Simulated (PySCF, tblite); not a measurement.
# C₂H₉GaSSi: geometry, infrared bands and NMR shifts

Aim: predict the infrared bands and NMR shifts of C₂H₉GaSSi (`[CH3][GaH][CH2]S[SiH3]`).

Programs: tblite 0.8.0 and PySCF 2.14.0, with density-fitted response routines of our own. Each step states its level of theory. These are calculated values for one molecule in the gas phase, unless marked as measured. Atoms count from 0, in the outputs and in this text.

## 1. The starting structure

14 atoms, charge 0, multiplicity 1; geometry from: force field or distance geometry start.

Bonds of the start (Å): C0–Ga1 1.93, Ga1–C2 1.92, C2–S3 1.81, S3–Si4 2.15, C0–H5 1.13, C0–H6 1.12, C0–H7 1.11, Ga1–H8 1.69, C2–H9 1.12, C2–H10 1.12, Si4–H11 1.49, Si4–H12 1.48, Si4–H13 1.46.

## 2. Geometry optimisation with GFN2-xTB

What the job is given:

```
{"job": {"kind": "relax", "xc": "GFN2-xTB", "basis": "xTB"}, "charge": 0, "multiplicity": 1}
C     -3.062300    -0.046700    -0.218200
Ga    -1.598000    -0.367600     0.999900
C      0.212600     0.246000     0.806600
S      1.656300    -0.666200     1.402600
Si     3.227500    -0.140200     0.038300
H     -3.727000     0.548000     0.468300
H     -2.942800     0.484700    -1.202500
H     -3.509000    -1.054300    -0.376300
H     -1.588700    -0.556900     2.675300
H      0.408300     1.318800     1.061200
H      0.272900     0.174900    -0.313800
H      2.956400    -0.771700    -1.278700
H      3.156600     1.335200    -0.097400
H      4.536500    -0.504600     0.572600
```

Run with:

```console
$ OMP_NUM_THREADS=1 python probes_run.py task.json out
```

The driver reads the jobs from task.json and runs them one after another.

Output:

```text
step      E/eV     max force
  0    -407.76364    2.775
  1    -408.00095    1.653
  2    -408.18587    1.202
  3    -408.25900    0.937
  4    -408.37156    0.988
  5    -408.43053    0.807
  6    -408.47930    0.523
  7    -408.51136    0.445
  8    -408.53187    0.401
  9    -408.54313    0.357
 10    -408.55512    0.259
 11    -408.56204    0.175
 12    -408.56513    0.145
 13    -408.56764    0.178
 14    -408.57088    0.158
 15    -408.57472    0.216
 16    -408.57842    0.195
 17    -408.58115    0.143
 18    -408.58337    0.148
 19    -408.58639    0.158
 20    -408.59141    0.274
 21    -408.59836    0.335
 22    -408.60451    0.267
 23    -408.60853    0.122
 24    -408.61061    0.112
 25    -408.61164    0.117
 26    -408.61282    0.091
 27    -408.61408    0.084
 28    -408.61576    0.090
 29    -408.61801    0.158
 30    -408.62100    0.191
 31    -408.62436    0.169
 32    -408.62758    0.166
 33    -408.63030    0.177
 34    -408.63280    0.148
 35    -408.63546    0.165
 36    -408.63816    0.135
 37    -408.64099    0.132
 38    -408.64374    0.160
 39    -408.64593    0.140
 40    -408.64749    0.102
 41    -408.64864    0.079
 42    -408.64964    0.128
 43    -408.65070    0.150
 44    -408.65185    0.127
 45    -408.65301    0.095
 46    -408.65407    0.072
 47    -408.65501    0.087
 48    -408.65592    0.092
 49    -408.65692    0.105
 50    -408.65811    0.102
 51    -408.65946    0.110
 52    -408.66111    0.116
 53    -408.66298    0.102
 54    -408.66462    0.097
 55    -408.66595    0.089
 56    -408.66732    0.095
 57    -408.66914    0.120
 58    -408.67135    0.144
 59    -408.67341    0.116
 60    -408.67499    0.097
 61    -408.67629    0.088
 62    -408.67751    0.100
 63    -408.67864    0.091
 64    -408.67928    0.041
 65    -408.67951    0.039
 66    -408.67971    0.050
 67    -408.68004    0.067
 68    -408.68047    0.060
 69    -408.68095    0.058
 70    -408.68140    0.047
 71    -408.68181    0.059
 72    -408.68226    0.064
 73    -408.68287    0.069
 74    -408.68389    0.098
 75    -408.68566    0.129
 76    -408.68828    0.152
 77    -408.69098    0.143
 78    -408.69289    0.105
 79    -408.69076    0.210
 80    -408.69424    0.078
 81    -408.69482    0.080
 82    -408.69769    0.082
 83    -408.69928    0.112
 84    -408.70116    0.078
 85    -408.70233    0.098
 86    -408.70333    0.106
 87    -408.70437    0.112
 88    -408.70639    0.148
 89    -408.70864    0.207
 90    -408.71137    0.197
 91    -408.71486    0.206
 92    -408.71877    0.198
 93    -408.72373    0.210
 94    -408.72741    0.178
 95    -408.73244    0.196
 96    -408.73653    0.146
 97    -408.73474    0.439
 98    -408.74247    0.240
 99    -408.74589    0.135
100    -408.75280    0.147
101    -408.75945    0.222
102    -408.76248    0.120
103    -408.76487    0.144
104    -408.76893    0.139
105    -408.77151    0.193
106    -408.77471    0.185
107    -408.77745    0.119
108    -408.78023    0.121
109    -408.78166    0.140
110    -408.78387    0.120
111    -408.78745    0.162
112    -408.79153    0.136
113    -408.79281    0.170
114    -408.79452    0.211
115    -408.79658    0.116
116    -408.79864    0.126
117    -408.80159    0.130
118    -408.80325    0.110
119    -408.80523    0.069
120    -408.80634    0.060
121    -408.80677    0.049
122    -408.80720    0.047
123    -408.80772    0.053
124    -408.80827    0.053
125    -408.80888    0.047
126    -408.80940    0.063
127    -408.80994    0.083
128    -408.81052    0.081
129    -408.81143    0.081
130    -408.81302    0.122
131    -408.81539    0.177
132    -408.81963    0.216
133    -408.82473    0.282
134    -408.83184    0.255
135    -408.83879    0.351
136    -408.84802    0.231
137    -408.85340    0.314
138    -408.85476    0.307
139    -408.86209    0.225
140    -408.86552    0.234
141    -408.86889    0.110
142    -408.87098    0.124
143    -408.87308    0.100
144    -408.87487    0.097
145    -408.87672    0.084
146    -408.87788    0.080
147    -408.87853    0.076
148    -408.87902    0.053
149    -408.87959    0.057
150    -408.88016    0.061
151    -408.88073    0.069
152    -408.88119    0.070
153    -408.88198    0.080
154    -408.88295    0.076
155    -408.88413    0.095
156    -408.88520    0.100
157    -408.88604    0.080
158    -408.88660    0.045
159    -408.88690    0.046
160    -408.88711    0.037
161    -408.88726    0.026
162    -408.88736    0.015
163    -408.88745    0.015
164    -408.88750    0.016
165    -408.88754    0.014
166    -408.88758    0.013
167    -408.88761    0.011
168    -408.88764    0.011
169    -408.88766    0.011
170    -408.88767    0.008
```

Step by step: (not every step is listed)

```tsv
step	energy from step 0 (eV)	largest force (eV/Å)
0	0.0000	2.7754
1	-0.2373	1.6530
2	-0.4222	1.2017
3	-0.4954	0.9372
4	-0.6079	0.9881
5	-0.6669	0.8067
6	-0.7157	0.5225
7	-0.7477	0.4450
8	-0.7682	0.4011
23	-0.8449	0.1217
38	-0.8801	0.1598
53	-0.8993	0.1018
68	-0.9168	0.0600
83	-0.9356	0.1116
98	-0.9788	0.2398
113	-1.0292	0.1704
128	-1.0469	0.0807
143	-1.1094	0.0996
158	-1.1230	0.0454
165	-1.1239	0.0145
166	-1.1239	0.0130
167	-1.1240	0.0107
168	-1.1240	0.0112
169	-1.1240	0.0109
170	-1.1240	0.0085
```

Close pairs (by a distance rule), those that changed most:

```tsv
bond	before (Å)	after (Å)	change (Å)
Ga1–S3	3.293	2.503	-0.789
Ga1–H8	1.686	1.565	-0.121
Ga1–C2	1.921	2.014	+0.093
C0–Ga1	1.932	2.014	+0.082
C2–S3	1.809	1.886	+0.078
C0–H5	1.126	1.093	-0.032
C2–H10	1.124	1.094	-0.031
C2–H9	1.120	1.090	-0.030
```

The next job starts from the end point, and lists it.

## 3. Infrared spectrum with GFN2-xTB

What the job is given:

```
{"job": {"kind": "ir", "xc": "GFN2-xTB", "basis": "xTB"}, "charge": 0, "multiplicity": 1}
C     -2.754927    -0.484166     0.341452
Ga    -0.954946     0.196285     0.935931
C      0.211238     1.216299    -0.351039
S      0.822805    -0.540258    -0.665190
Si     2.615804    -0.477522     0.536924
H     -3.578979     0.049038     0.822960
H     -2.850431    -0.348561    -0.741343
H     -2.879042    -1.548807     0.562219
H     -0.334562    -0.048296     2.351987
H      1.079476     1.842769    -0.145783
H     -0.232518     1.530358    -1.299982
H      3.454926     0.492480    -0.162285
H      2.304687    -0.032868     1.894953
H      3.095789    -1.847225     0.457081
```

Output:

```text
mode    cm-1     km/mol
  1      54.1      0.07
  2      69.2      1.09
  3      79.0      1.08
  4      95.7      1.47
  5     116.8      0.80
  6     171.6     32.29
  7     201.9      5.75
  8     367.1     54.09
  9     473.3     72.10
 10     476.5     44.01
 11     496.9     42.37
 12     531.8     69.79
 13     539.9      7.80
 14     569.8     66.45
 15     603.3    115.89
 16     621.1     47.72
 17     641.4     73.93
 18     684.0    194.93
 19     714.9    201.51
 20     756.6    310.13
 21     769.5    251.64
 22     989.8      6.93
 23    1042.6      3.23
 24    1271.2      2.74
 25    1400.4      1.36
 26    1430.8      0.31
 27    1443.8      1.02
 28    1628.1    403.46
 29    2260.5    185.60
 30    2287.5    155.74
 31    2353.0    195.44
 32    2919.8     15.12
 33    2926.7     12.61
 34    2933.6     21.63
 35    2945.4     22.99
 36    2950.7     31.27
```

Which atoms move in the most intense modes:

```tsv
cm⁻¹	km/mol	atoms
684	194.9	H8 34 %, H6 27 %, C0 12 %, H7 12 %
715	201.5	H13 57 %, H11 20 %, H12 15 %
757	310.1	H13 32 %, H11 32 %, H12 28 %
770	251.6	H11 46 %, H12 45 %
1628	403.5	H8 98 %
2260	185.6	H12 95 %
2288	155.7	H11 95 %
2353	195.4	H13 96 %
```

## 4. Shielding tensors: PBE0/pcSseg-1

The job, as its differences from that of step 3:

```diff
@@ -1,2 +1,2 @@
-{"job": {"kind": "ir", "xc": "GFN2-xTB", "basis": "xTB"}, "charge": 0, "multiplicity": 1}
+{"job": {"kind": "nmr", "xc": "PBE0", "basis": "pcSseg-1"}, "charge": 0, "multiplicity": 1}
 C     -2.754927    -0.484166     0.341452
```

Method: GIAO PBE0/pcSseg-1 NMR shielding, non-relativistic, gas phase.

Output:

```text
coarse grid: 52752 points
cycle   1  E = -2693.2116402137  dE = -4.355e-01  |g| = 9.958e-01  |ddm| = 3.423e+00
cycle   2  E = -2693.1521017639  dE =  5.954e-02  |g| = 1.162e+00  |ddm| = 1.122e+00
cycle   3  E = -2693.3057610110  dE = -1.537e-01  |g| = 7.816e-02  |ddm| = 7.145e-01
cycle   4  E = -2693.3067118520  dE = -9.508e-04  |g| = 1.961e-02  |ddm| = 8.501e-02
cycle   5  E = -2693.3068146112  dE = -1.028e-04  |g| = 7.192e-03  |ddm| = 2.843e-02
cycle   6  E = -2693.3068275833  dE = -1.297e-05  |g| = 1.654e-03  |ddm| = 7.678e-03
cycle   7  E = -2693.3068283473  dE = -7.640e-07  |g| = 3.379e-04  |ddm| = 2.247e-03
final grid: 107728 points
cycle   8  E = -2693.3068591424  dE = -2.312e-08  |g| = 3.822e-04  |ddm| = 1.393e-03
cycle   9  E = -2693.3068591067  dE =  3.572e-08  |g| = 5.328e-04  |ddm| = 9.821e-04
cycle  10  E = -2693.3068591839  dE = -7.722e-08  |g| = 6.279e-05  |ddm| = 5.455e-04
cycle  11  E = -2693.3068591849  dE = -9.568e-10  |g| = 7.093e-06  |ddm| = 6.776e-05
converged SCF energy = -2693.3068591849

GIAO shielding tensors (ppm)
atom      isotropic    diamagn.    paramagn.     s11        s22        s33       span
  0 C      192.330     252.696     -60.366    183.060    193.506    200.423     17.363
  1 Ga    1471.382    2638.660   -1167.278   1206.715   1344.083   1863.350    656.635
  2 C      170.448     256.914     -86.466    148.253    169.307    193.784     45.531
  3 S      830.281    1060.026    -229.746    677.951    843.841    969.050    291.099
  4 Si     391.220     879.958    -488.738    340.420    379.724    453.517    113.097
  5 H       31.577      28.489       3.089     26.609     27.800     40.324     13.716
  6 H       31.744      31.497       0.247     25.706     30.018     39.507     13.802
  7 H       31.142      29.965       1.177     25.905     28.564     38.956     13.050
  8 H       27.135      29.460      -2.325     19.554     23.304     38.546     18.993
  9 H       30.123      32.857      -2.734     23.987     28.090     38.292     14.304
 10 H       29.656      32.509      -2.853     24.510     25.633     38.826     14.316
 11 H       27.126      29.267      -2.141     22.633     25.056     33.688     11.055
 12 H       27.252      29.331      -2.079     22.277     27.310     32.169      9.892
 13 H       27.087      28.955      -1.867     22.959     24.212     34.090     11.131
```

Run time: 41 s. Hardware: 1 thread of Arm Neoverse N1, shared host; peak memory 0.72 GiB.

The references, computed at this level on geometries of the same kind, shield at (ppm): ¹H TMS 31.72, ¹³C TMS 186.9, ²⁹Si TMS 349.2, ³³S CS2 504. Their shielding less the atom's gives the shift. The references are single molecules in the gas phase. Atoms listed in one row are averaged.

```tsv
atoms	environment	σ (ppm)	δ (ppm)
C2	sp3 CH2 bonded to Ga and S	170.4	16.5
C0	methyl carbon bonded to Ga	192.3	-5.4
H8		27.13	4.58
H11, H12, H13	hydrogen on a silicon bonded to S	27.16	4.56
H9, H10	hydrogen on an sp3 CH2 bonded to Ga and S	29.89	1.83
H5, H6, H7	hydrogen on a methyl carbon bonded to Ga	31.49	0.23
Ga1		1471	–
S3		830	-327
Si4	silicon bonded to S, 3 H	391.2	-42.1
```

Charges from the same density, by scheme (e):

```tsv
atoms	Mulliken	IAO	Hirshfeld	ESP fit
C0	-0.67	-0.71	-0.25	-0.71
Ga1	0.68	0.54	0.34	0.68
C2	-0.63	-0.61	-0.20	-0.71
S3	-0.32	-0.09	-0.04	-0.18
Si4	0.47	0.56	0.31	0.28
```

Mayer bond orders: C0–Ga1 0.93, Ga1–C2 0.70, C2–S3 0.90, S3–Si4 0.88.

## 5. Outcome

```
                                                              quantity                       value
                             strongest single infrared mode (GFN2-xTB)       1628 cm⁻¹, 403 km/mol
                                          zero-point energy (GFN2-xTB)               56.9 kcal/mol
                                ¹³C shifts against TMS (PBE0/pcSseg-1)              16.5, -5.4 ppm
¹H shifts against TMS (PBE0/pcSseg-1, means over atoms taken as alike)  4.58, 4.56, 1.83, 0.23 ppm
                                ³³S shifts against CS2 (PBE0/pcSseg-1)                    -327 ppm
                               ²⁹Si shifts against TMS (PBE0/pcSseg-1)                   -42.1 ppm
                                      shieldings of Ga (PBE0/pcSseg-1)              Ga1 1471.4 ppm
```

In words: Relaxing lowered the energy by 1.124 eV in 170 steps; the close pair that moved most is Ga1–S3, from 3.293 to 2.503 Å. All 36 modes are real, so the xTB geometry is a minimum. The strongest single mode, at 1628 cm⁻¹, moves mainly H8. Unscaled tight-binding wavenumbers are off by several per cent, some by more. Its intensities can rank the bands wrongly. At PBE0/pcSseg-1: The widest tensor belongs to Ga1: span 657 ppm, with a paramagnetic part of -1167 ppm. Spin-orbit coupling is left out, which matters for shieldings and couplings at and beside the heavy atoms.
